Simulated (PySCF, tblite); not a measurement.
# C₃H₁₂F₄O₃S, a solvent cluster: infrared bands, interaction energy, NMR shifts and electronic excitations, part 4 of 4

tblite 0.8.0 and PySCF 2.14.0. Atoms count from 0, parts from 1. Earlier steps stand in the parts before.

## 7. Interaction energy: wB97X-D3(BJ)/cc-pVDZ

The job: settings as JSON, then the geometry in Å.

```
{"job": {"kind": "inter", "xc": "wB97X-D3(BJ)", "basis": "cc-pVDZ"}, "charge": 0, "multiplicity": 1, "parts": [{"atoms": "0-4", "charge": 0, "multiplicity": 1}, {"atoms": "5-10", "charge": 0, "multiplicity": 1}, {"atoms": "11-16", "charge": 0, "multiplicity": 1}, {"atoms": "17-22", "charge": 0, "multiplicity": 1}]}
F     -1.258705    -0.789305    -0.852346
S     -0.097265     0.150396    -1.797536
F      1.025662    -0.116650    -0.592187
F     -0.654054     1.538665    -1.032771
F      1.060674     1.078901    -2.677272
C     -1.795153     1.895280    -3.745599
O     -1.958216     0.653002    -3.069249
H     -1.045424     1.729877    -4.515384
H     -1.439709     2.667642    -3.063272
H     -2.735306     2.205656    -4.207582
H     -2.566628     0.775876    -2.329383
C      2.099786    -1.775351    -2.817479
O      0.705970    -1.741033    -2.533127
H      2.284281    -1.032090    -3.589842
H      2.386589    -2.764715    -3.179763
H      2.682327    -1.518868    -1.931803
H      0.514531    -2.396128    -1.803812
C      0.993948    -3.131348     0.628719
O      0.046571    -3.216312    -0.422594
H      1.825122    -3.780478     0.357219
H      0.561709    -3.483598     1.568170
H      1.351656    -2.108831     0.756088
H     -0.668796    -2.591569    -0.235894
```

With the program's defaults for keys left out, this is: wB97X-D3(BJ)/cc-pVDZ interaction energy, counterpoise and uncorrected, gas phase.

Standard output:

```text
part 1, own basis, geometry of the cluster
coarse grid: 5968 points
cycle   1  E = -797.1775482504  dE =  5.821e-01  |g| = 1.213e+00  |ddm| = 3.310e+00
cycle   2  E = -797.0110208125  dE =  1.665e-01  |g| = 1.649e+00  |ddm| = 4.287e+00
cycle   3  E = -797.4780119422  dE = -4.670e-01  |g| = 7.835e-02  |ddm| = 2.270e+00
cycle   4  E = -797.4787274962  dE = -7.156e-04  |g| = 5.236e-02  |ddm| = 1.400e-01
cycle   5  E = -797.4792018662  dE = -4.744e-04  |g| = 1.053e-02  |ddm| = 6.831e-02
cycle   6  E = -797.4792459296  dE = -4.406e-05  |g| = 3.057e-03  |ddm| = 2.277e-02
cycle   7  E = -797.4792545192  dE = -8.590e-06  |g| = 2.218e-03  |ddm| = 1.431e-02
final grid: 58168 points
cycle   8  E = -797.4825266237  dE = -1.053e-05  |g| = 8.264e-03  |ddm| = 2.504e-02
cycle   9  E = -797.4825220464  dE =  4.577e-06  |g| = 9.759e-03  |ddm| = 2.150e-02
cycle  10  E = -797.4825377277  dE = -1.568e-05  |g| = 3.330e-04  |ddm| = 1.242e-02
cycle  11  E = -797.4825377645  dE = -3.672e-08  |g| = 2.510e-04  |ddm| = 7.414e-04
cycle  12  E = -797.4825377826  dE = -1.812e-08  |g| = 5.764e-05  |ddm| = 4.240e-04
cycle  13  E = -797.4825377857  dE = -3.138e-09  |g| = 1.739e-05  |ddm| = 2.393e-04
cycle  14  E = -797.4825377861  dE = -3.831e-10  |g| = 3.777e-06  |ddm| = 1.151e-04
converged SCF energy = -797.4825377861

part 2, own basis, geometry of the cluster
coarse grid: 4656 points
cycle   1  E = -115.6903757850  dE =  7.066e-02  |g| = 5.603e-01  |ddm| = 3.891e+00
cycle   2  E = -115.6982821122  dE = -7.906e-03  |g| = 5.460e-01  |ddm| = 1.312e+00
cycle   3  E = -115.7502774568  dE = -5.200e-02  |g| = 2.534e-02  |ddm| = 6.251e-01
cycle   4  E = -115.7504182676  dE = -1.408e-04  |g| = 5.098e-03  |ddm| = 3.697e-02
cycle   5  E = -115.7504265950  dE = -8.327e-06  |g| = 8.981e-04  |ddm| = 1.197e-02
final grid: 43904 points
cycle   6  E = -115.7547872978  dE = -9.359e-06  |g| = 3.559e-03  |ddm| = 2.323e-02
cycle   7  E = -115.7547877145  dE = -4.167e-07  |g| = 3.501e-03  |ddm| = 8.583e-03
cycle   8  E = -115.7547899061  dE = -2.192e-06  |g| = 1.886e-04  |ddm| = 4.289e-03
cycle   9  E = -115.7547899159  dE = -9.754e-09  |g| = 9.569e-05  |ddm| = 5.262e-04
cycle  10  E = -115.7547899184  dE = -2.553e-09  |g| = 1.234e-05  |ddm| = 1.757e-04
cycle  11  E = -115.7547899185  dE = -1.249e-10  |g| = 2.997e-06  |ddm| = 4.483e-05
converged SCF energy = -115.7547899185

part 3, own basis, geometry of the cluster
coarse grid: 4656 points
cycle   1  E = -115.6891038663  dE =  4.671e-02  |g| = 5.587e-01  |ddm| = 3.866e+00
cycle   2  E = -115.6959723363  dE = -6.868e-03  |g| = 5.517e-01  |ddm| = 1.310e+00
cycle   3  E = -115.7492938046  dE = -5.332e-02  |g| = 2.551e-02  |ddm| = 6.291e-01
cycle   4  E = -115.7494368339  dE = -1.430e-04  |g| = 5.220e-03  |ddm| = 3.670e-02
cycle   5  E = -115.7494455340  dE = -8.700e-06  |g| = 8.406e-04  |ddm| = 1.174e-02
final grid: 43904 points
cycle   6  E = -115.7537564207  dE = -9.725e-06  |g| = 3.879e-03  |ddm| = 2.320e-02
cycle   7  E = -115.7537568196  dE = -3.990e-07  |g| = 3.882e-03  |ddm| = 9.341e-03
cycle   8  E = -115.7537595077  dE = -2.688e-06  |g| = 2.041e-04  |ddm| = 4.700e-03
cycle   9  E = -115.7537595200  dE = -1.230e-08  |g| = 1.018e-04  |ddm| = 5.677e-04
cycle  10  E = -115.7537595232  dE = -3.112e-09  |g| = 1.424e-05  |ddm| = 1.993e-04
cycle  11  E = -115.7537595233  dE = -1.702e-10  |g| = 3.539e-06  |ddm| = 5.295e-05
converged SCF energy = -115.7537595233

part 4, own basis, geometry of the cluster
coarse grid: 4656 points
cycle   1  E = -115.6910411088  dE =  7.706e-02  |g| = 5.583e-01  |ddm| = 3.892e+00
cycle   2  E = -115.6991775866  dE = -8.136e-03  |g| = 5.429e-01  |ddm| = 1.308e+00
cycle   3  E = -115.7505271344  dE = -5.135e-02  |g| = 2.545e-02  |ddm| = 6.220e-01
cycle   4  E = -115.7506681386  dE = -1.410e-04  |g| = 5.060e-03  |ddm| = 3.699e-02
cycle   5  E = -115.7506763475  dE = -8.209e-06  |g| = 8.477e-04  |ddm| = 1.187e-02
final grid: 43904 points
cycle   6  E = -115.7549478829  dE = -9.224e-06  |g| = 3.501e-03  |ddm| = 2.325e-02
cycle   7  E = -115.7549483339  dE = -4.510e-07  |g| = 3.421e-03  |ddm| = 8.453e-03
cycle   8  E = -115.7549504299  dE = -2.096e-06  |g| = 1.936e-04  |ddm| = 4.218e-03
cycle   9  E = -115.7549504402  dE = -1.032e-08  |g| = 9.738e-05  |ddm| = 5.364e-04
cycle  10  E = -115.7549504429  dE = -2.660e-09  |g| = 1.235e-05  |ddm| = 1.800e-04
cycle  11  E = -115.7549504430  dE = -1.282e-10  |g| = 3.093e-06  |ddm| = 4.540e-05
converged SCF energy = -115.7549504430

part 1, own basis, relaxed alone
coarse grid: 5968 points
cycle   1  E = -797.2290929588  dE =  8.135e-01  |g| = 1.159e+00  |ddm| = 3.453e+00
cycle   2  E = -797.1583295440  dE =  7.076e-02  |g| = 1.414e+00  |ddm| = 3.919e+00
cycle   3  E = -797.4911479483  dE = -3.328e-01  |g| = 6.680e-02  |ddm| = 1.961e+00
cycle   4  E = -797.4917680971  dE = -6.201e-04  |g| = 3.277e-02  |ddm| = 1.098e-01
cycle   5  E = -797.4919543163  dE = -1.862e-04  |g| = 1.086e-02  |ddm| = 5.261e-02
cycle   6  E = -797.4919859359  dE = -3.162e-05  |g| = 1.924e-03  |ddm| = 1.875e-02
cycle   7  E = -797.4919904768  dE = -4.541e-06  |g| = 6.045e-04  |ddm| = 1.104e-02
final grid: 58168 points
cycle   8  E = -797.4966955959  dE = -1.045e-05  |g| = 7.120e-03  |ddm| = 2.285e-02
cycle   9  E = -797.4966938224  dE =  1.774e-06  |g| = 7.760e-03  |ddm| = 1.768e-02
cycle  10  E = -797.4967034285  dE = -9.606e-06  |g| = 1.894e-04  |ddm| = 9.963e-03
cycle  11  E = -797.4967034366  dE = -8.044e-09  |g| = 9.957e-05  |ddm| = 3.519e-04
cycle  12  E = -797.4967034383  dE = -1.761e-09  |g| = 3.342e-05  |ddm| = 1.601e-04
cycle  13  E = -797.4967034386  dE = -2.904e-10  |g| = 6.908e-06  |ddm| = 5.913e-05
converged SCF energy = -797.4967034386

part 2, own basis, relaxed alone
coarse grid: 4656 points
cycle   1  E = -115.6922758619  dE =  9.240e-02  |g| = 5.549e-01  |ddm| = 3.898e+00
cycle   2  E = -115.7010981864  dE = -8.822e-03  |g| = 5.349e-01  |ddm| = 1.299e+00
cycle   3  E = -115.7507622765  dE = -4.966e-02  |g| = 2.542e-02  |ddm| = 6.138e-01
cycle   4  E = -115.7509018683  dE = -1.396e-04  |g| = 4.933e-03  |ddm| = 3.705e-02
cycle   5  E = -115.7509096969  dE = -7.829e-06  |g| = 7.537e-04  |ddm| = 1.165e-02
final grid: 43904 points
cycle   6  E = -115.7551469817  dE = -8.877e-06  |g| = 3.420e-03  |ddm| = 2.236e-02
cycle   7  E = -115.7551474621  dE = -4.804e-07  |g| = 3.284e-03  |ddm| = 8.322e-03
cycle   8  E = -115.7551493969  dE = -1.935e-06  |g| = 1.917e-04  |ddm| = 4.082e-03
cycle   9  E = -115.7551494065  dE = -9.585e-09  |g| = 9.326e-05  |ddm| = 5.091e-04
cycle  10  E = -115.7551494088  dE = -2.357e-09  |g| = 1.129e-05  |ddm| = 1.693e-04
cycle  11  E = -115.7551494089  dE = -1.029e-10  |g| = 2.979e-06  |ddm| = 3.945e-05
converged SCF energy = -115.7551494089

part 3, own basis, relaxed alone: E = -115.7551494089 (as before)

part 4, own basis, relaxed alone: E = -115.7551494089 (as before)

cluster
final grid: 189880 points
cycle   1  E = -1144.7779935867  dE = -9.354e-02  |g| = 1.392e-01  |ddm| = 1.368e+00
cycle   2  E = -1144.7880001832  dE = -1.001e-02  |g| = 8.957e-02  |ddm| = 4.385e-01
cycle   3  E = -1144.7901828579  dE = -2.183e-03  |g| = 4.955e-02  |ddm| = 1.835e-01
cycle   4  E = -1144.7910818654  dE = -8.990e-04  |g| = 7.770e-03  |ddm| = 1.314e-01
cycle   5  E = -1144.7911086052  dE = -2.674e-05  |g| = 4.146e-03  |ddm| = 2.460e-02
cycle   6  E = -1144.7911135630  dE = -4.958e-06  |g| = 1.147e-03  |ddm| = 8.989e-03
cycle   7  E = -1144.7911143252  dE = -7.622e-07  |g| = 4.741e-04  |ddm| = 4.392e-03
cycle   8  E = -1144.7911144087  dE = -8.341e-08  |g| = 1.962e-04  |ddm| = 1.227e-03
cycle   9  E = -1144.7911144260  dE = -1.733e-08  |g| = 7.533e-05  |ddm| = 6.996e-04
cycle  10  E = -1144.7911144280  dE = -1.986e-09  |g| = 2.518e-05  |ddm| = 1.937e-04
cycle  11  E = -1144.7911144283  dE = -3.229e-10  |g| = 9.792e-06  |ddm| = 9.718e-05
converged SCF energy = -1144.7911144283

part 1 in the basis of the cluster
final grid: 189880 points
cycle   1  E = -797.4985140552  dE = -1.597e-02  |g| = 3.929e-02  |ddm| = 5.666e-01
cycle   2  E = -797.4991468899  dE = -6.328e-04  |g| = 2.096e-02  |ddm| = 1.024e-01
cycle   3  E = -797.4992180857  dE = -7.120e-05  |g| = 1.351e-02  |ddm| = 4.280e-02
cycle   4  E = -797.4992530364  dE = -3.495e-05  |g| = 1.131e-03  |ddm| = 1.863e-02
cycle   5  E = -797.4992533144  dE = -2.780e-07  |g| = 6.283e-04  |ddm| = 2.656e-03
cycle   6  E = -797.4992533968  dE = -8.242e-08  |g| = 1.991e-04  |ddm| = 1.175e-03
cycle   7  E = -797.4992534085  dE = -1.165e-08  |g| = 3.919e-05  |ddm| = 4.007e-04
cycle   8  E = -797.4992534097  dE = -1.207e-09  |g| = 3.030e-05  |ddm| = 1.879e-04
cycle   9  E = -797.4992534100  dE = -2.578e-10  |g| = 5.185e-06  |ddm| = 6.331e-05
converged SCF energy = -797.4992534100

part 2 in the basis of the cluster
final grid: 189880 points
cycle   1  E = -115.7591990014  dE = -4.412e-03  |g| = 2.332e-02  |ddm| = 2.904e-01
cycle   2  E = -115.7595163144  dE = -3.173e-04  |g| = 1.021e-02  |ddm| = 6.946e-02
cycle   3  E = -115.7595513429  dE = -3.503e-05  |g| = 7.448e-03  |ddm| = 2.469e-02
cycle   4  E = -115.7595654388  dE = -1.410e-05  |g| = 5.543e-04  |ddm| = 1.370e-02
cycle   5  E = -115.7595656164  dE = -1.776e-07  |g| = 2.734e-04  |ddm| = 1.954e-03
cycle   6  E = -115.7595656432  dE = -2.678e-08  |g| = 3.479e-05  |ddm| = 7.227e-04
cycle   7  E = -115.7595656440  dE = -8.708e-10  |g| = 8.808e-06  |ddm| = 1.208e-04
converged SCF energy = -115.7595656440

part 3 in the basis of the cluster
final grid: 189880 points
cycle   1  E = -115.7594698533  dE = -5.710e-03  |g| = 2.651e-02  |ddm| = 3.739e-01
cycle   2  E = -115.7598473504  dE = -3.775e-04  |g| = 1.285e-02  |ddm| = 8.201e-02
cycle   3  E = -115.7598941194  dE = -4.677e-05  |g| = 8.322e-03  |ddm| = 2.819e-02
cycle   4  E = -115.7599125581  dE = -1.844e-05  |g| = 6.405e-04  |ddm| = 1.608e-02
cycle   5  E = -115.7599128211  dE = -2.631e-07  |g| = 3.251e-04  |ddm| = 2.317e-03
cycle   6  E = -115.7599128645  dE = -4.332e-08  |g| = 4.775e-05  |ddm| = 8.917e-04
cycle   7  E = -115.7599128667  dE = -2.295e-09  |g| = 1.244e-05  |ddm| = 1.812e-04
cycle   8  E = -115.7599128670  dE = -2.109e-10  |g| = 3.445e-06  |ddm| = 5.640e-05
converged SCF energy = -115.7599128670

part 4 in the basis of the cluster
final grid: 189880 points
cycle   1  E = -115.7602378615  dE = -5.289e-03  |g| = 2.602e-02  |ddm| = 4.008e-01
cycle   2  E = -115.7606302689  dE = -3.924e-04  |g| = 1.209e-02  |ddm| = 8.984e-02
cycle   3  E = -115.7606782503  dE = -4.798e-05  |g| = 8.332e-03  |ddm| = 2.879e-02
cycle   4  E = -115.7606973158  dE = -1.907e-05  |g| = 6.345e-04  |ddm| = 1.644e-02
cycle   5  E = -115.7606975808  dE = -2.650e-07  |g| = 3.287e-04  |ddm| = 2.160e-03
cycle   6  E = -115.7606976194  dE = -3.864e-08  |g| = 3.760e-05  |ddm| = 7.890e-04
cycle   7  E = -115.7606976207  dE = -1.325e-09  |g| = 8.381e-06  |ddm| = 1.592e-04
cycle   8  E = -115.7606976208  dE = -7.947e-11  |g| = 2.358e-06  |ddm| = 3.755e-05
converged SCF energy = -115.7606976208

Interaction energy (kcal/mol)
  counterpoise      -17.198
  uncorrected       -38.148
  dispersion part    -9.865
  deformation        10.167
  binding            -7.030

Decomposition of the uncorrected value (kcal/mol)
  electrostatic     -71.153
  Pauli             109.800
  orbital           -66.930
  dispersion         -9.865

Charge of each part in the cluster: -0.191 0.070 0.084 0.037
```

Wall time 2.6 min (1 thread of Intel Xeon Platinum 8488C, shared host); peak memory 0.92 GiB.

In short: -17.20 kcal/mol with counterpoise, basis-set superposition error 20.95.

## 8. Excited states and response: KT3/3-21G

Settings changed since step 7:

```diff
@@ -1,2 +1,2 @@
-{"job": {"kind": "inter", "xc": "wB97X-D3(BJ)", "basis": "cc-pVDZ"}, "charge": 0, "multiplicity": 1, "parts": [{"atoms": "0-4", "charge": 0, "multiplicity": 1}, {"atoms": "5-10", "charge": 0, "multiplicity": 1}, {"atoms": "11-16", "charge": 0, "multiplicity": 1}, {"atoms": "17-22", "charge": 0, "multiplicity": 1}]}
+{"job": {"kind": "uv", "xc": "KT3", "basis": "3-21G", "nstates": 1, "ntriplets": 0, "tda": true, "scf": {"max_cycle": 1}}, "charge": 0, "multiplicity": 1, "parts": [{"atoms": "0-4", "charge": 0, "multiplicity": 1}, {"atoms": "5-10", "charge": 0, "multiplicity": 1}, {"atoms": "11-16", "charge": 0, "multiplicity": 1}, {"atoms": "17-22", "charge": 0, "multiplicity": 1}]}
 F     -1.258705    -0.789305    -0.852346
```

With the program's defaults for keys left out, this is: TDA KT3/3-21G, vertical, gas phase, core orbitals frozen in the response.

Standard output:

```text
final grid: 189880 points
cycle   1  E = -1150.2091201374  dE =  7.855e-01  |g| = 1.657e+00  |ddm| = 4.259e+00
SCF not converged, last energy = -1150.2091201374
```

Run time: 4.9 s. Hardware: 1 thread of Intel Xeon Platinum 8488C, shared host; peak memory 0.66 GiB.

Diagnosis: The cap of 1 cycle ended the SCF at a gradient of 1.7e+00. The remedy is to raise the cap. Numbers printed on the way are no properties of the molecule.

## 9. Comparing the runs

Energies in kcal/mol, with wall time:

```tsv
run	counterpoise	BSSE	electrostatic	Pauli	orbital	dispersion	time
PBE0-D3(BJ)/def2-SVP	-23.28	20.02	-74.28	108.9	-71.75	-6.16	4.3 min
wB97X-D3(BJ)/cc-pVDZ	-17.20	20.95	-71.15	109.8	-66.93	-9.87	2.6 min
```

## 10. Outcome

What follows sums up all 4 parts.

```
                                                   quantity                                                                       value
                                  binding energy (GFN2-xTB)                                                             -52.10 kcal/mol
                  strongest single infrared mode (GFN2-xTB)                                                                   2855 cm⁻¹
    interaction energy, counterpoise (PBE0-D3(BJ)/def2-SVP)                                                             -23.28 kcal/mol
                                        superposition error                                                              20.02 kcal/mol
                          binding energy (with deformation)                                                              -9.64 kcal/mol
            ΔG of binding, 298 K, 1 atm (xTB thermal terms)                                                              +26.2 kcal/mol
                $^{13}$C shifts against TMS (PBE0/pcSseg-1)                                                        52.8, 52.4, 50.6 ppm
                 $^{1}$H shifts against TMS (PBE0/pcSseg-1)  8.07, 4.03, 3.93, 3.88, 3.79, 3.76, 3.71, 3.69, 3.60, 3.52, 2.24, 1.03 ppm
              $^{19}$F shifts against CFCl3 (PBE0/pcSseg-1)                                                  64.6, 61.2, 59.6, 13.5 ppm
                $^{33}$S shifts against CS2 (PBE0/pcSseg-1)                                                                     477 ppm
                $^{17}$O shifts against H2O (PBE0/pcSseg-1)                                                        77.8, 60.7, 19.2 ppm
                            largest proton shift on binding                                                              H16, +8.39 ppm
                             lowest singlet (PBE0/def2-SVP)                                                 5.82 eV (213 nm), f = 0.236
                                             lowest triplet                                                                     4.19 eV
range of the interaction energy over the runs of this table                                                   -23.28 to -17.20 kcal/mol
                                                       runs                           7, of which 1 failed and 0 ended on unsound input
```

**Reading.** At its xTB geometry the search ends with the contact H16···O18 (hydrogen bond, 1.67 Å); 3 starts can't prove it the lowest minimum. Further contacts there: S1···O12 (chalcogen bond, 2.18 Å), S1···O6 (chalcogen bond, 2.31 Å). No mode is imaginary at GFN2-xTB; the softest lies at 33 cm⁻¹. The attractive terms split as electrostatic 49 %, orbital 47 %, dispersion 4 %, against 108.9 kcal/mol of Pauli repulsion. The terms sum to the uncorrected energy, so the orbital term holds the superposition error. The superposition error is 86 % of the corrected value, so this basis is small for the task. Pairs sum to -24.61 kcal/mol; the many-body rest, +1.34, is anticooperative. With harmonic xTB thermal terms the free energy of binding in the gas phase is about +26.2 kcal/mol; soft modes make that rough. The geometry is that of tight binding, not a minimum at this level, so the binding values are rough. Tight binding gave -52.10 kcal/mol, far from this level. On binding (GIAO PBE0/pcSseg-1 NMR shielding, non-relativistic, gas phase), H16 moves most among the protons, 8.39 ppm downfield. The interaction energy runs from -23.28 (PBE0-D3(BJ)/def2-SVP) to -17.20 kcal/mol (wB97X-D3(BJ)/cc-pVDZ).
